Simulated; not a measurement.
# ScSi2: the cost of one run

Computed with an electronic-structure code (DFT PBEsol, scalar-relativistic, plane waves, PAW, unless a step's input says otherwise).

3 further runs of the same task are left out: 1 that didn't finish, 2 set aside as unsound or not needed.

**1. The starting structure**

The structure is hexagonal, space group P6/mmm (No. 191). The conventional cell has a = 4.008 Å, b = 4.008 Å, c = 3.546 Å, α = 90.00°, β = 90.00°, γ = 120.00°. Sc (site symmetry 6/mmm) has 12 Si at 2.92 Å as nearest neighbours. Si (site symmetry -6m2) has 3 Si at 2.31 Å and 6 Sc at 2.92 Å as nearest neighbours.

Coordinates:

```
Sc Si
1.0
     4.00807    0.00000    0.00000
    -2.00403    3.47109    0.00000
     0.00000    0.00000    3.54567
Sc Si
1 2
Direct
  0.00000 0.00000 0.00000
  0.33333 0.66667 0.50000
  0.66667 0.33333 0.50000
```

This cell was relaxed beforehand with the same method: volume 16.44 Å³/atom, gap on the mesh none (metal).

Reference energy of this cell: -3355.7360 eV (3 atoms, 12×12×12 mesh, zero smearing).

**2. Cell: atoms packed at random at 1.25 times the crystal's volume**

5 Sc, 10 Si were thrown into a skewed cell at random, at 1.25 times a reference volume of the solid, and pushed apart as soft spheres.

The cell holds 5 Sc, 10 Si: a = 7.211 Å, b = 6.747 Å, c = 6.379 Å, α = 86.94°, β = 94.98°, γ = 93.17°.

**3. Relaxing on a coarse mesh**

Cell and atoms move without symmetry, on a coarse mesh with loose thresholds.

Input file input.yaml:

```yaml
crystal:
  lattice:
    - [7.202416, -0.189078, -0.291637]
    - [-0.189078, 6.741789, 0.170877]
    - [-0.291637, 0.170877, 6.369739]
  atoms:
    - { symbol: Sc, position: [0.6368371677, 0.5229218228, 0.3784694992] }
    - { symbol: Sc, position: [0.8890376933, 0.3184642625, 0.8588621439] }
    - { symbol: Sc, position: [0.2735409294, 0.2627825624, 0.5649580464] }
    - { symbol: Sc, position: [0.7837758323, 0.8453597862, 0.0047480164] }
    - { symbol: Sc, position: [0.2423134072, 0.9684699149, 0.0893132243] }
    - { symbol: Si, position: [0.5274881816, 0.5840108934, 0.787221706] }
    - { symbol: Si, position: [0.2234006117, 0.552939176, 0.8577316831] }
    - { symbol: Si, position: [0.3271659544, 0.8321117197, 0.6926498277] }
    - { symbol: Si, position: [0.5913333657, 0.126510786, 0.2609821435] }
    - { symbol: Si, position: [0.4490582043, 0.3371078241, 0.023207679] }
    - { symbol: Si, position: [0.1577620906, 0.5429406815, 0.2056292696] }
    - { symbol: Si, position: [0.994038112, 0.6619638054, 0.5348213037] }
    - { symbol: Si, position: [0.9659927739, 0.1672861005, 0.2772643892] }
    - { symbol: Si, position: [0.9710295298, 0.9893070281, 0.6184059731] }
    - { symbol: Si, position: [0.6545195344, 0.9495202989, 0.5785083338] }
  symmetry: { detect: false }
basis:
  ecutwfc: 420
kpoints:
  mp_grid: { grid: [2, 2, 2], shift: [0.5, 0.5, 0.5] }
hamiltonian:
  xc: pbesol
scf:
  occupations: { method: gaussian, width: 0.1 }
  lower_state_search: "off"
output:
  forces: true
  stress: true
  eigenvalues: true
relax:
  adjacent_minimum: "off"
  f_tol: 0.04
  max_steps: 70
  cell: { stress_tol: 0.3 }
```

On the command line:

```console
$ dft run input.yaml --threads 2 --pin off --max-ram 4096MiB --backend cpu --events-out ev --progress --plain --runs-dir out
```

Q: Estimate wall time and peak memory on 2 threads of Arm Neoverse N1, shared host.

About 3.9 min, with a peak of 0.55 GiB.
